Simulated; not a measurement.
# W4CS8O: the cost of one run

Method: DFT PBE+D3(BJ), scalar-relativistic, plane waves, PAW.

10 further runs of the same task are left out: 1 that didn't finish, 9 set aside as unsound or not needed.

## (1) The starting structure

It takes space group Cm (No. 8, monoclinic). The conventional cell has a = 10.945 Å, b = 6.319 Å, c = 21.152 Å, α = 90.00°, β = 90.00°, γ = 90.00°. Around W (site symmetry 1) lie 6 S at 2.41 Å. Around W (site symmetry m) lie 6 S at 2.41 Å. S (site symmetry m) has 3 W at 2.41 Å as nearest neighbours. S (site symmetry 1) is surrounded by 3 W at 2.41 Å. Around S (site symmetry m) lie 1 C at 1.53 Å and 1 O at 1.53 Å. Only part of the 11 independent sites is listed.

Structure file:

```cif
data_structure
_symmetry_space_group_name_H-M 'Cm'
_symmetry_Int_Tables_number 8
_cell_length_a 10.9448
_cell_length_b 6.3190
_cell_length_c 21.1518
_cell_angle_alpha 90.000
_cell_angle_beta 90.000
_cell_angle_gamma 90.000
_cell_volume 1462.85
loop_
_atom_site_label
_atom_site_type_symbol
_atom_site_symmetry_multiplicity
_atom_site_Wyckoff_symbol
_atom_site_fract_x
_atom_site_fract_y
_atom_site_fract_z
_atom_site_occupancy
W1 W 4 b 0.25000 0.75000 0.26361 1
W2 W 2 a 0.00000 0.00000 0.26361 1
W3 W 2 a 0.50000 0.00000 0.26361 1
S1 S 2 a 0.16667 0.00000 0.33812 1
S2 S 4 b 0.91667 0.25000 0.33812 1
S3 S 2 a 0.16667 0.50000 0.33812 1
S4 S 2 a 0.16667 0.00000 0.18911 1
S5 S 4 b 0.91667 0.25000 0.18911 1
S6 S 2 a 0.16667 0.50000 0.18911 1
C1 C 2 a 0.11916 0.50000 0.40620 1
O1 O 2 a 0.21418 0.50000 0.40620 1
```

This is the geometry of the first run shown, built on a cell relaxed beforehand with the same method.

## (2) The scan

Atoms count from 1 in the order of the input.

CO lies flat over one site of a rigid substrate while its bond length and height are varied.

The axes are (1) distance C13-O14: 8 values from 1.040 to 3.040 Å; (2) height of the CO axis above the plane of S5: 8 values from 0.80 to 3.60 Å.

Nothing else is relaxed. Points are written as (first, second).

## (3) The run at (1.040 Å, 1.44 Å)

The cell repeats along c, and a dipole correction in the vacuum removes the field between the copies.

input.yaml

```yaml
crystal:
  lattice:
    - [6.3189654414, 1.0e-10, 0.0]
    - [-3.1594827207, 5.4723845979, 0.0]
    - [0.0, 0.0, 21.1517812583]
  atoms:
    - { symbol: W, position: [0.0, 0.0, 0.2636132892] }
    - { symbol: W, position: [0.0, 0.5, 0.2636132892] }
    - { symbol: W, position: [0.5, 0.0, 0.2636132892] }
    - { symbol: W, position: [0.5, 0.5, 0.2636132892] }
    - { symbol: S, position: [0.1666666667, 0.3333333333, 0.3381172097] }
    - { symbol: S, position: [0.1666666667, 0.8333333333, 0.3381172097] }
    - { symbol: S, position: [0.6666666667, 0.3333333333, 0.3381172097] }
    - { symbol: S, position: [0.6666666667, 0.8333333333, 0.3381172097] }
    - { symbol: S, position: [0.1666666667, 0.3333333333, 0.1891093687] }
    - { symbol: S, position: [0.1666666667, 0.8333333333, 0.1891093687] }
    - { symbol: S, position: [0.6666666667, 0.3333333333, 0.1891093687] }
    - { symbol: S, position: [0.6666666667, 0.8333333333, 0.1891093687] }
    - { symbol: C, position: [0.6191553861, 0.8808446139, 0.4061965824] }
    - { symbol: O, position: [0.7141779472, 0.7858220528, 0.4061965824] }
basis:
  ecutwfc: 420
kpoints:
  mp_grid: { grid: [6, 6, 1] }
hamiltonian:
  xc: pbe
  dispersion: d3bj
scf:
  occupations: { method: gaussian, width: 0.05 }
output:
  forces: true
  eigenvalues: true
efield:
  axis: 3
  dipole_correction: true
  ramp_width: 0.04
```

Launch:

```bash
$ dft run input.yaml --threads 2 --pin off --max-ram 6144MiB --backend cpu --events-out ev --progress --plain --runs-dir out
```

**Question.** How long does this run take on 2 threads of Intel Xeon Platinum 8259CL at 2.50GHz (Skylake/Cascade Lake), shared host, and how much memory does it need?

About 43 s, with a peak of 1.3 GiB.
